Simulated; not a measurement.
# ZrNbB2: from a guess to a relaxed structure

The task: take a trial cell of ZrNbB2 to zero force and stress.

Method: DFT PBE, scalar-relativistic, plane waves, PAW.

## 1. The system as given

Symmetry: P6/mmm, No. 191, hexagonal system. Conventional cell: a = 3.055 Å, b = 3.055 Å, c = 6.710 Å, α = 90.00°, β = 90.00°, γ = 120.00°. Around Zr (site symmetry 6/mmm) lie 2 B at 1.80 Å. Around Nb (site symmetry 6/mmm) lie 2 B at 1.56 Å. Around B (site symmetry 6mm) lie 1 Nb at 1.56 Å and 1 Zr at 1.80 Å.

Structure file:

```cif
data_structure
_symmetry_space_group_name_H-M 'P 1'
_symmetry_Int_Tables_number 1
_cell_length_a 3.0550
_cell_length_b 3.0550
_cell_length_c 6.7099
_cell_angle_alpha 90.000
_cell_angle_beta 90.000
_cell_angle_gamma 120.000
_cell_volume 54.23
loop_
_atom_site_label
_atom_site_type_symbol
_atom_site_fract_x
_atom_site_fract_y
_atom_site_fract_z
_atom_site_occupancy
Zr1 Zr 0.00000 0.00000 0.50000 1
Nb1 Nb 0.00000 0.00000 0.00000 1
B1 B 0.00000 0.00000 0.76786 1
B2 B 0.00000 0.00000 0.23214 1
```

The cell is invented: random cell by space group and Wyckoff sites (P6/mmm, No. 191). Lengths come from tabulated atomic sizes and are only a guess.

## 2. Probe: one point on a coarse mesh

The input, input.yaml:

```yaml
crystal:
  lattice:
    - [3.05500456, 0.0, 0.0]
    - [-1.52750228, 2.64571155, 0.0]
    - [0.0, 0.0, 6.70988926]
  atoms:
    - { symbol: Zr, position: [0.0, 0.0, 0.5] }
    - { symbol: Nb, position: [0.0, 0.0, 0.0] }
    - { symbol: B, position: [0.0, 0.0, 0.76786356] }
    - { symbol: B, position: [0.0, 0.0, 0.23213644] }
basis:
  ecutwfc: 420
kpoints:
  mp_grid: { grid: [6, 6, 4] }
hamiltonian:
  xc: pbe
scf:
  occupations: { method: gaussian, width: 0.1 }
  lower_state_search: "off"
output:
  forces: true
  stress: true
  eigenvalues: true
```

Launch:

```
dft run input.yaml --threads 1 --pin off --max-ram 2560MiB --backend cpu --events-out ev --progress --plain --runs-dir out
```

What it wrote, cut to the lines that bear on the results:

```text
Warning: RAYON_NUM_THREADS=1 ignored (pool sized by the plan → 1); use --threads N
[...]
Pseudopotentials: kind: paw
Pseudopotential: Zr, paw, valence charge 12, recommended cutoff 420 eV (normal), Zr.paw
Pseudopotential: Nb, paw, valence charge 13, recommended cutoff 420 eV (normal), Nb.paw
Pseudopotential: B, paw, valence charge 3, recommended cutoff 420 eV (normal), B.paw
Functional definition: PBE
[...]
Crystal: 4 atoms, lattice volume = 54.234 Å³
Basis set: ecut = 420 eV, 1019 PW (Γ), exchange–correlation on 48×48×90 points (8 copies of the dense FFT grid, shifted against one another)
Bands: 20, of which v1, the nominal top of the filled ones, is band 16 counted from 1 (15 counted from 0)
Symmetry: 24 space group operations
Space group: P6/mmm (ITA 191), of the structure as read, at distance tolerance 3.8e-5 Å
k-points: 21 of 144
[...]
SCF iter   1: F=—  HF=-9030.865869 eV  |F-HF|=—  |Δ(HF+E_count)|=         —  Δρ=3.41e-2  dr2=1.28e0  ethr=1.77e-3  ⟨swp⟩=5.2  Hψ=1936  notcnv=0
[...]
SCF iter   8: F=-9030.703373 eV  HF=-9030.703373 eV  |F-HF|=5.20e-8  |Δ(HF+E_count)|=   4.24e-8  Δρ=5.85e-6  dr2=6.26e-8  ethr=3.23e-10  ⟨swp⟩=6.2  Hψ=1695  notcnv=0
[...]
SCF converged after 8 iterations
Free energy (F): -9030.703373 eV
[...]
E sigma→0 (E₀):  -9030.697367 eV
Entropy (-TS):   -0.012011 eV (-3.003 meV/atom)
Fermi energy:    13.942414 eV
[...]
--- Forces (eV/Å), atoms counted from 1 ---
  atom   1  Zr    -0.00000000     0.00000000     0.00000000
  atom   2  Nb    -0.00000000     0.00000000     0.00000000
  atom   3  B      0.00000000    -0.00000000    -7.18750930
  atom   4  B      0.00000000    -0.00000000     7.18750930
[...]
--- Stress (GPa, compression-positive) ---
        8.439027       0.000000       0.000000
        0.000000       8.439027       0.000000
        0.000000       0.000000     217.475592
  P = ⅓ Tr σ = 78.1179 GPa (781.179 kbar)
--- Band table (eV; the first three rows and the last of 21) ---
  k-point 0: bands = ["-40.4092", "-34.3550", "-18.4017", "-15.8707", "-15.8707", "-13.6001", "-11.7371", "-11.7371", "5.2050", "9.3227", "9.4204", "10.5648", "11.6593", "12.0865", "12.0865", "14.6843", "14.6843", "15.5467", "15.5467", "17.2486"]
[...]
```

Run time: 2 s. Hardware: 1 thread of Intel Xeon Platinum 8259CL at 2.50GHz (Skylake/Cascade Lake), shared host; peak memory 0.4 GiB.

Read-out: pressure 78.1 GPa, largest force 7.19 eV/Å, gap on this mesh none (metal). A guess like this is first relaxed loosely on the coarse mesh.

## 3. A loose first relaxation

input.yaml, as its differences from that of step 2:

```diff
@@ -23 +23,6 @@
   eigenvalues: true
+relax:
+  adjacent_minimum: "off"
+  f_tol: 0.04
+  max_steps: 70
+  cell: { stress_tol: 0.4 }
```

Launch:

```
dft run input.yaml --threads 1 --pin off --max-ram 2560MiB --backend cpu --events-out ev --progress --plain --runs-dir out
```

What it wrote:

```text
Warning: RAYON_NUM_THREADS=1 ignored (pool sized by the plan → 1); use --threads N
Engine: dft, x86_64-unknown-linux-gnu
[... 5 set-up lines as earlier in the session ...]
  parameter kappa = 0.804
  parameter beta = 0.06672455060314922
  exchange = pbe_x(kappa = kappa, mu = beta*pi^2/3)
  correlation = pbe_c(beta = beta)
Crystal: 4 atoms, lattice volume = 54.234 Å³
Basis set: ecut = 420 eV, 1019 PW (Γ), exchange–correlation on 48×48×90 points (8 copies of the dense FFT grid, shifted against one another)
Bands: 20, of which v1, the nominal top of the filled ones, is band 16 counted from 1 (15 counted from 0)
[... 2 set-up lines as earlier in the session ...]
k-points: 21 of 144
Non-local potential: Zr, projectors of the file, l = 0: 3, l = 1: 2, l = 2: 2, l = 3: 2
Non-local potential: Nb, projectors of the file, l = 0: 3, l = 1: 2, l = 2: 2, l = 3: 1
Non-local potential: B, projectors of the file, l = 0: 2, l = 1: 2, l = 2: 1
PAW form: soft (Blöchl's): semilocal exchange-correlation on the pseudo side does not see the compensation charge
PAW one-centre angular grid: Zr, 590 points (default); XC on 64 Gauss nodes
PAW one-centre angular grid: Nb, 590 points (default); XC on 64 Gauss nodes
PAW one-centre angular grid: B, 110 points (default); XC on 64 Gauss nodes
Initial density: superposition of atomic densities (neutral atoms: chi_scale 0, normalization atom), corrected by the library's trained network
Initial wavefunctions: pseudopotential atomic-orbital guess
Functional: x = pbe(κ = 0.804, μ = 0.2195149727645171), c = pbe(β = 0.06672455060314922)
SCF iter   1: F=—  HF=-9030.865869 eV  |F-HF|=—  |Δ(HF+E_count)|=         —  Δρ=3.41e-2  dr2=1.28e0  ethr=1.77e-3  ⟨swp⟩=5.2  Hψ=1936  notcnv=0
preconditioner: auto → none  [insulator: Δε(μ)=0.200 eV  Ē_g=5.091 eV  σ=0.100 eV  W_gap=0.73  n_scr=10 (ndim 8)  ℏωp=19.5 eV  f_vac=0.000  D(μ)=2.07/eV (n_scr^D=22)  ε∞_Penn≈15.7]
SCF iter   2: F=—  HF=-9030.720302 eV  |F-HF|=—  |Δ(HF+E_count)|=   1.46e-1  Δρ=1.45e-2  dr2=8.59e-2  ethr=1.77e-3  ⟨swp⟩=2.0  Hψ=650  notcnv=0  defer=2
SCF iter   3: F=—  HF=-9030.706147 eV  |F-HF|=—  |Δ(HF+E_count)|=   1.42e-2  Δρ=6.67e-3  dr2=3.45e-2  ethr=2.77e-4  ⟨swp⟩=2.7  Hψ=635  notcnv=0  defer=2
SCF iter   4: F=—  HF=-9030.703685 eV  |F-HF|=—  |Δ(HF+E_count)|=   2.46e-3  Δρ=1.11e-3  dr2=3.12e-3  ethr=1.11e-4  ⟨swp⟩=1.5  Hψ=430  notcnv=0  defer=2
SCF iter   5: F=—  HF=-9030.703393 eV  |F-HF|=—  |Δ(HF+E_count)|=   2.92e-4  Δρ=3.30e-4  dr2=8.88e-5  ethr=1.01e-5  ⟨swp⟩=2.0  Hψ=532  notcnv=0  defer=2
SCF iter   6: F=—  HF=-9030.703373 eV  |F-HF|=—  |Δ(HF+E_count)|=   2.06e-5  Δρ=8.91e-5  dr2=1.01e-5  ethr=2.87e-7  ⟨swp⟩=2.0  Hψ=556  notcnv=0  defer=2
SCF iter   7: F=—  HF=-9030.703373 eV  |F-HF|=—  |Δ(HF+E_count)|=   4.58e-8  Δρ=2.16e-5  dr2=1.33e-7  ethr=3.26e-8  ⟨swp⟩=1.3  Hψ=421  notcnv=0  defer=2
SCF iter   8: F=-9030.703373 eV  HF=-9030.703373 eV  |F-HF|=5.21e-8  |Δ(HF+E_count)|=   4.24e-8  Δρ=5.85e-6  dr2=6.26e-8  ethr=3.23e-10  ⟨swp⟩=6.3  Hψ=1685  notcnv=0
SCF 1 converged in 8 iterations: F = -9030.703373 eV  dr2 = 6.26e-8
relax step   1: F+E_penalty+E_count = -9030.70337267 eV  Δ(F+E_penalty+E_count) = +0.000e0 eV  max|allowed force component| = 7.188e0 eV/Å  Δτ_max = 0.0000 Å  P = +78.118 GPa  Ω = 54.234 Å³  (8 SCF iters, dr2 threshold 1.00e-7 eV, accepted)
Crystal: 4 atoms, lattice volume = 57.365 Å³
Basis set: ecut = 420 eV, 1115 PW (Γ), exchange–correlation on 48×48×90 points (8 copies of the dense FFT grid, shifted against one another)
Initial density: handed on by an earlier stage of this run
Initial wavefunctions: those handed on with the density
iter 1 solved again at ethr=1.64e-3 eV; its pass at ethr=3.10e-3 eV (dr2=5.09e-1 eV) is discarded
SCF iter   1: F=—  HF=-9034.090736 eV  |F-HF|=—  |Δ(HF+E_count)|=         —  Δρ=2.42e-2  dr2=5.09e-1  ethr=1.64e-3  ⟨swp⟩=1.0  Hψ=2793  notcnv=0
preconditioner: auto → Kerker (q_TF=auto, 2.462 Å⁻¹)  [metal: Δε(μ)=0.072 eV  Ē_g=4.594 eV  σ=0.100 eV  W_gap=0.38  n_scr=10 (ndim 8)  ℏωp=19.0 eV  f_vac=0.000  D(μ)=2.80/eV (n_scr^D=36)]
SCF iter   2: F=—  HF=-9033.976702 eV  |F-HF|=—  |Δ(HF+E_count)|=   1.14e-1  Δρ=1.21e-2  dr2=1.12e-1  ethr=1.64e-3  ⟨swp⟩=2.1  Hψ=533  notcnv=0
SCF iter   3: F=—  HF=-9033.940644 eV  |F-HF|=—  |Δ(HF+E_count)|=   3.61e-2  Δρ=2.31e-3  dr2=3.02e-3  ethr=3.62e-4  ⟨swp⟩=2.1  Hψ=702  notcnv=0
SCF iter   4: F=—  HF=-9033.939815 eV  |F-HF|=—  |Δ(HF+E_count)|=   8.29e-4  Δρ=5.24e-4  dr2=1.68e-4  ethr=9.75e-6  ⟨swp⟩=2.0  Hψ=741  notcnv=0
SCF iter   5: F=—  HF=-9033.939787 eV  |F-HF|=—  |Δ(HF+E_count)|=   2.79e-5  Δρ=1.25e-4  dr2=1.09e-5  ethr=5.42e-7  ⟨swp⟩=2.1  Hψ=594  notcnv=0
SCF iter   6: F=-9033.939788 eV  HF=-9033.939788 eV  |F-HF|=5.00e-8  |Δ(HF+E_count)|=   1.14e-6  Δρ=2.19e-5  dr2=2.31e-7  ethr=1.29e-9  ⟨swp⟩=5.1  Hψ=2150  notcnv=0
SCF 2 converged in 6 iterations: F = -9033.939788 eV  dr2 = 2.31e-7
relax step   2: F+E_penalty+E_count = -9033.93978806 eV  Δ(F+E_penalty+E_count) = -3.236e0 eV  max|allowed force component| = 3.160e0 eV/Å  Δτ_max = 0.0188 Å  P = +53.908 GPa  Ω = 57.365 Å³  energy of the carried Pulay correction = -2.369e-3 eV  (6 SCF iters, dr2 threshold 4.00e-7 eV, accepted)
Crystal: 4 atoms, lattice volume = 60.389 Å³
Basis set: ecut = 420 eV, 1165 PW (Γ), exchange–correlation on 48×48×90 points (8 copies of the dense FFT grid, shifted against one another)
iter 1 solved again at ethr=1.30e-3 eV; its pass at ethr=3.10e-3 eV (dr2=4.01e-1 eV) is discarded
SCF iter   1: F=—  HF=-9036.171009 eV  |F-HF|=—  |Δ(HF+E_count)|=         —  Δρ=1.90e-2  dr2=4.06e-1  ethr=1.30e-3  ⟨swp⟩=1.0  Hψ=2752  notcnv=0
preconditioner: auto → Kerker (q_TF=auto, 2.441 Å⁻¹)  [metal: Δε(μ)=0.010 eV  Ē_g=4.321 eV  σ=0.100 eV  W_gap=0.05  n_scr=10 (ndim 8)  ℏωp=18.5 eV  f_vac=0.000  D(μ)=5.54/eV (n_scr^D=50)]
SCF iter   2: F=—  HF=-9036.104436 eV  |F-HF|=—  |Δ(HF+E_count)|=   6.66e-2  Δρ=8.34e-3  dr2=7.14e-2  ethr=1.30e-3  ⟨swp⟩=1.9  Hψ=470  notcnv=0
SCF iter   3: F=—  HF=-9036.087605 eV  |F-HF|=—  |Δ(HF+E_count)|=   1.68e-2  Δρ=2.03e-3  dr2=7.85e-3  ethr=2.30e-4  ⟨swp⟩=2.0  Hψ=526  notcnv=0
SCF iter   4: F=—  HF=-9036.086385 eV  |F-HF|=—  |Δ(HF+E_count)|=   1.22e-3  Δρ=4.85e-4  dr2=1.71e-4  ethr=2.53e-5  ⟨swp⟩=1.9  Hψ=631  notcnv=0
SCF iter   5: F=—  HF=-9036.086385 eV  |F-HF|=—  |Δ(HF+E_count)|=   4.00e-8  Δρ=1.29e-4  dr2=1.27e-5  ethr=5.52e-7  ⟨swp⟩=2.0  Hψ=571  notcnv=0
SCF iter   6: F=—  HF=-9036.086385 eV  |F-HF|=—  |Δ(HF+E_count)|=   1.87e-7  Δρ=3.34e-5  dr2=2.03e-6  ethr=4.10e-8  ⟨swp⟩=2.2  Hψ=614  notcnv=0
SCF iter   7: F=-9036.086385 eV  HF=-9036.086385 eV  |F-HF|=8.53e-8  |Δ(HF+E_count)|=   8.47e-8  Δρ=8.18e-6  dr2=1.11e-7  ethr=1.29e-9  ⟨swp⟩=5.8  Hψ=1709  notcnv=0
SCF 3 converged in 7 iterations: F = -9036.086385 eV  dr2 = 1.11e-7
relax step   3: F+E_penalty+E_count = -9036.08638465 eV  Δ(F+E_penalty+E_count) = -2.147e0 eV  max|allowed force component| = 1.465e0 eV/Å  Δτ_max = 0.0086 Å  P = +39.621 GPa  Ω = 60.389 Å³  energy of the carried Pulay correction = -4.534e-3 eV  (7 SCF iters, dr2 threshold 4.00e-7 eV, accepted)
[... from here on, the SCF cycles and remarks between the steps are left out ...]
relax step   4: F+E_penalty+E_count = -9037.81401289 eV  Δ(F+E_penalty+E_count) = -1.728e0 eV  max|allowed force component| = 8.235e-1 eV/Å  Δτ_max = 0.0048 Å  P = +29.034 GPa  Ω = 63.657 Å³  energy of the carried Pulay correction = -6.750e-3 eV  (6 SCF iters, dr2 threshold 4.00e-7 eV, accepted)
relax step   5: F+E_penalty+E_count = -9039.04125621 eV  Δ(F+E_penalty+E_count) = -1.227e0 eV  max|allowed force component| = 7.444e-1 eV/Å  Δτ_max = 0.0060 Å  P = +17.931 GPa  Ω = 65.996 Å³  energy of the carried Pulay correction = -8.263e-3 eV  (7 SCF iters, dr2 threshold 4.00e-7 eV, accepted)
relax step   6: F+E_penalty+E_count = -9039.98342571 eV  Δ(F+E_penalty+E_count) = -9.422e-1 eV  max|allowed force component| = 6.462e-1 eV/Å  Δτ_max = 0.0133 Å  P = +10.269 GPa  Ω = 67.291 Å³  energy of the carried Pulay correction = -9.076e-3 eV  (7 SCF iters, dr2 threshold 4.00e-7 eV, accepted)
relax step   7: F+E_penalty+E_count = -9040.73053775 eV  Δ(F+E_penalty+E_count) = -7.471e-1 eV  max|allowed force component| = 3.338e-2 eV/Å  Δτ_max = 0.0185 Å  P = +4.596 GPa  Ω = 67.206 Å³  energy of the carried Pulay correction = -9.023e-3 eV  (9 SCF iters, dr2 threshold 4.00e-7 eV, accepted)
relax step   8: F+E_penalty+E_count = -9041.21414023 eV  Δ(F+E_penalty+E_count) = -4.836e-1 eV  max|allowed force component| = 6.855e-2 eV/Å  Δτ_max = 0.0068 Å  P = +2.821 GPa  Ω = 64.991 Å³  energy of the carried Pulay correction = -7.620e-3 eV  (10 SCF iters, dr2 threshold 4.00e-7 eV, accepted)
relax step   9: F+E_penalty+E_count = -9041.29461508 eV  Δ(F+E_penalty+E_count) = -8.047e-2 eV  max|allowed force component| = 7.457e-2 eV/Å  Δτ_max = 0.0085 Å  P = +1.239 GPa  Ω = 63.564 Å³  energy of the carried Pulay correction = -6.689e-3 eV  (10 SCF iters, dr2 threshold 4.00e-7 eV, accepted)
relax step  10: F+E_penalty+E_count = -9041.31086438 eV  Δ(F+E_penalty+E_count) = -1.625e-2 eV  max|allowed force component| = 4.498e-2 eV/Å  Δτ_max = 0.0031 Å  P = -0.157 GPa  Ω = 64.979 Å³  energy of the carried Pulay correction = -7.613e-3 eV  (7 SCF iters, dr2 threshold 4.00e-7 eV, accepted)
relax step  11: F+E_penalty+E_count = -9041.31117254 eV  Δ(F+E_penalty+E_count) = -3.082e-4 eV  max|allowed force component| = 6.658e-3 eV/Å  Δτ_max = 0.0019 Å  P = +0.052 GPa  Ω = 64.845 Å³  energy of the carried Pulay correction = -7.526e-3 eV  (6 SCF iters, dr2 threshold 1.26e-7 eV, accepted)
relax step  12: F+E_penalty+E_count = -9041.61282949 eV  Δ(F+E_penalty+E_count) = -3.017e-1 eV  max|allowed force component| = 3.050e-2 eV/Å  Δτ_max = 0.0000 Å  P = +3.927 GPa  Ω = 64.845 Å³  stress off target by 1.04e1 GPa  SCF on the basis re-selected at this cell (its energy is not comparable with the rows above)  (9 SCF iters)
relax step  13: F+E_penalty+E_count = -9041.66001657 eV  Δ(F+E_penalty+E_count) = -4.719e-2 eV  max|allowed force component| = 2.221e-2 eV/Å  Δτ_max = 0.0033 Å  P = +0.520 GPa  Ω = 66.463 Å³  energy of the carried Pulay correction = -7.561e-4 eV  (9 SCF iters, dr2 threshold 4.00e-7 eV, accepted)
relax step  14: F+E_penalty+E_count = -9041.66068327 eV  Δ(F+E_penalty+E_count) = -6.667e-4 eV  max|allowed force component| = 3.864e-3 eV/Å  Δτ_max = 0.0007 Å  P = -0.070 GPa  Ω = 66.771 Å³  energy of the carried Pulay correction = -9.106e-4 eV  (6 SCF iters, dr2 threshold 4.00e-7 eV, accepted)
iter 1 solved again at ethr=5.66e-8 eV; its pass at ethr=3.10e-3 eV (dr2=1.75e-5 eV) is discarded
SCF iter   1: F=—  HF=-9041.661621 eV  |F-HF|=—  |Δ(HF+E_count)|=         —  Δρ=6.19e-5  dr2=5.73e-7  ethr=5.66e-8  ⟨swp⟩=3.0  Hψ=2983  notcnv=0
preconditioner: auto → none  [metal: Δε(μ)=0.047 eV  Ē_g=4.258 eV  σ=0.100 eV  W_gap=0.26  n_scr=6 (ndim 8)  ℏωp=17.6 eV  f_vac=0.000  D(μ)=5.77/eV (n_scr^D=64)]
SCF iter   2: F=—  HF=-9041.661655 eV  |F-HF|=—  |Δ(HF+E_count)|=   3.43e-5  Δρ=3.11e-5  dr2=1.02e-7  ethr=1.85e-9  ⟨swp⟩=2.1  Hψ=615  notcnv=0
SCF iter   3: F=—  HF=-9041.661656 eV  |F-HF|=—  |Δ(HF+E_count)|=   6.91e-7  Δρ=1.40e-5  dr2=1.71e-8  ethr=3.28e-10  ⟨swp⟩=2.5  Hψ=612  notcnv=0
SCF iter   4: F=—  HF=-9041.661656 eV  |F-HF|=—  |Δ(HF+E_count)|=   1.80e-7  Δρ=1.15e-6  dr2=2.61e-9  ethr=5.51e-11  ⟨swp⟩=2.0  Hψ=567  notcnv=0
iter 5 did not close the SCF: its close was put off for the readings that it lacked (scf_convergence_deferred on its scf_iter line)
SCF iter   5: F=-9041.661656 eV  HF=-9041.661656 eV  |F-HF|=7.88e-10  |Δ(HF+E_count)|=  3.62e-10  Δρ=4.96e-7  dr2=9.13e-10  ethr=8.43e-12  ⟨swp⟩=1.0  Hψ=420  notcnv=0
SCF iter   6: F=-9041.661656 eV  HF=-9041.661656 eV  |F-HF|=3.09e-11  |Δ(HF+E_count)|=  2.91e-11  Δρ=1.59e-7  dr2=4.35e-11  ethr=2.95e-12  ⟨swp⟩=2.0  Hψ=1189  notcnv=0
SCF 15 converged in 6 iterations: F = -9041.661656 eV  dr2 = 4.35e-11
relax step  15: F+E_penalty+E_count = -9041.66165635 eV  Δ(F+E_penalty+E_count) = -9.731e-4 eV  max|allowed force component| = 3.817e-3 eV/Å  Δτ_max = 0.0000 Å  P = -0.069 GPa  Ω = 66.771 Å³  stress off target by 1.73e-1 GPa  SCF on the basis re-selected at this cell (its energy is not comparable with the rows above)  (6 SCF iters)
basis re-selected at this cell: Δ(F+E_penalty+E_count) = -9.731e-4 eV, ΔP = +0.002 GPa vs the last step (what re-selecting the basis moved, of the pressure what is left beyond the Pulay correction that the steps carried, after the strain that the cell walked since its last selection, with what the two solves' SCF thresholds leave and, on support functions, any second-order correction that the steps lacked; it is no measure of the basis error at this ecutwfc). This SCF's stress stands 1.73e-1 GPa from its target on what of the cell is left free (relax.cell.stress_tol is 4.00e-1 GPa) and its largest allowed force component is 3.82e-3 eV/Å (relax.f_tol is 4.00e-2 eV/Å): within both
SCF converged after 6 iterations
Free energy (F): -9041.661656 eV
Harris-Foulkes:  -9041.661656 eV  (|F-HF|=3.09e-11)
Internal energy: -9041.632791 eV  (E = F + TS)
E sigma→0 (E₀):  -9041.647224 eV
Entropy (-TS):   -0.028865 eV (-7.216 meV/atom)
Fermi energy:    10.978851 eV
--- Per-component energies (eV) ---
  E_band       = -245.063165
  E_kinetic    = 805.326761
  E_local      = -1974.527384  (includes V_loc(G=0)·N_el)
  E_nonlocal   = 231.493443
  E_hartree    = 679.177297
  E_xc         = -394.966404
  E_vxc        = -471.663050  (∫ρ·V_xc dr)
  E_paw        = -6184.899832  (= ΣΔE_a)
  E_vpaw       = -194.047420  (= ΣTr[D̂ρ^β])
  E_aug_tail   = 0.000027  (compensation charges beyond the density's cutoff)
  E_ewald      = -2203.236699
  E_smearing   = -0.028865  (= −TS)
  E_closure    = -0.000000  (closes the sum)
  Σ components = -9041.661656   (vs F -9041.661656, Δ=0.00e0)
--- Forces (eV/Å), atoms counted from 1 ---
  atom   1  Zr     0.00000000     0.00000000     0.00000000
  atom   2  Nb     0.00000000     0.00000000     0.00000000
  atom   3  B      0.00000000    -0.00000000     0.00381708
  atom   4  B      0.00000000    -0.00000000    -0.00381708
  max |Σ_I F_I| component: 5.78e-19 eV/Å
--- Stress (GPa, compression-positive) ---
       -0.016316       0.000000       0.000000
        0.000000      -0.016316       0.000000
        0.000000       0.000000      -0.173255
  P = ⅓ Tr σ = -0.0686 GPa (-0.686 kbar)
--- Band table (eV; the first three rows and the last of 21) ---
  k-point 0: bands = ["-43.6901", "-37.0992", "-19.8606", "-19.0150", "-19.0150", "-15.1968", "-14.1288", "-14.1288", "2.2476", "3.3639", "6.4068", "7.5953", "8.5168", "9.7971", "11.5891", "11.5891", "12.8641", "12.8641", "14.0236", "14.0236"]
  k-point 1: bands = ["-43.6901", "-37.0992", "-19.8606", "-19.0150", "-19.0150", "-15.1968", "-14.1288", "-14.1288", "2.3623", "3.1379", "6.7290", "7.6106", "8.5155", "9.4271", "11.5891", "11.5891", "12.8640", "12.8640", "14.0421", "14.0421"]
  k-point 2: bands = ["-43.6901", "-37.0992", "-19.8606", "-19.0150", "-19.0150", "-15.1968", "-14.1288", "-14.1288", "2.6081", "2.7948", "7.0946", "7.6624", "8.5103", "8.9798", "11.5891", "11.5891", "12.8640", "12.8640", "14.0617", "14.0617"]
  k-point 20: bands = ["-43.4481", "-36.6982", "-19.9525", "-19.9525", "-19.6173", "-15.5441", "-15.5441", "-14.7969", "7.1357", "7.6167", "8.9742", "8.9742", "9.2948", "9.2948", "10.9932", "10.9932", "11.4010", "11.6777", "11.6777", "11.6916"]
--- Relaxed structure (13 steps of the walk, 13 accepted, 2 SCFs on fresh bases) ---
  F+E_penalty+E_count = -9041.66165635 eV   max|allowed force component| = 3.817e-3 eV/Å   (the final SCF, on the basis selected at the relaxed cell)
  cell:  # Å, volume = 66.7713 Å³
    - [2.8532899485322205, -1.6450720353304944e-33, 0.0]
    - [-1.4266449742661103, 2.471021579791697, 0.0]
    - [0.0, 0.0, 9.470376216141469]
  atoms:
    - { symbol: Zr, position: [-1.7057484112626857e-36, 1.0163403201021418e-37, 0.5] }
    - { symbol: Nb, position: [1.976564065147849e-36, -9.813515549838715e-37, -1.9389926667472384e-19] }
    - { symbol: B, position: [6.228672096946447e-37, 1.956408834761282e-36, 0.7562756541999414] }
    - { symbol: B, position: [-8.936828635798083e-37, -1.0766913117876243e-36, 0.24372434580005842] }
```

Run time: 33 s. Hardware: 1 thread of Intel Xeon Platinum 8259CL at 2.50GHz (Skylake/Cascade Lake), shared host; peak memory 0.43 GiB.

Relaxation path:

```csv
step,E - E(step 1) (eV/cell),largest force component (eV/Å),pressure (GPa),volume (Å³)
1,0.0000,7.1875,78.12,54.23
2,-3.2364,3.1598,53.91,57.37
3,-5.3830,1.4654,39.62,60.39
4,-7.1106,0.8235,29.03,63.66
5,-8.3379,0.7444,17.93,66.00
6,-9.2801,0.6462,10.27,67.29
7,-10.0272,0.0334,4.60,67.21
8,-10.5108,0.0685,2.82,64.99
9,-10.5912,0.0746,1.24,63.56
10,-10.6075,0.0450,-0.16,64.98
11,-10.6078,0.0067,0.05,64.84
12,-10.9095,0.0305,3.93,64.84
13,-10.9566,0.0222,0.52,66.46
14,-10.9573,0.0039,-0.07,66.77
15,-10.9583,0.0038,-0.07,66.77
```

Step 1 is the start. Steps 12, 15 each repeat the geometry before them on a plane-wave basis chosen anew, so the energy can jump there without any move.

|  | before | after | change |
| --- | --- | --- | --- |
| a (Å) | 3.055 | 2.853 | -6.6 % |
| b (Å) | 3.055 | 2.853 | -6.6 % |
| c (Å) | 6.710 | 9.470 | +41.1 % |
| volume (Å³/atom) | 13.56 | 16.69 | +23.1 % |
| shortest distance (Å) | 1.558 | 2.308 | +48.2 % |
| space group (0.01 Å) | P6/mmm | P6/mmm | same |

The run keeps the 24 symmetry operations of the start, so it could not have lowered the symmetry.

[end of part 1 of 2]
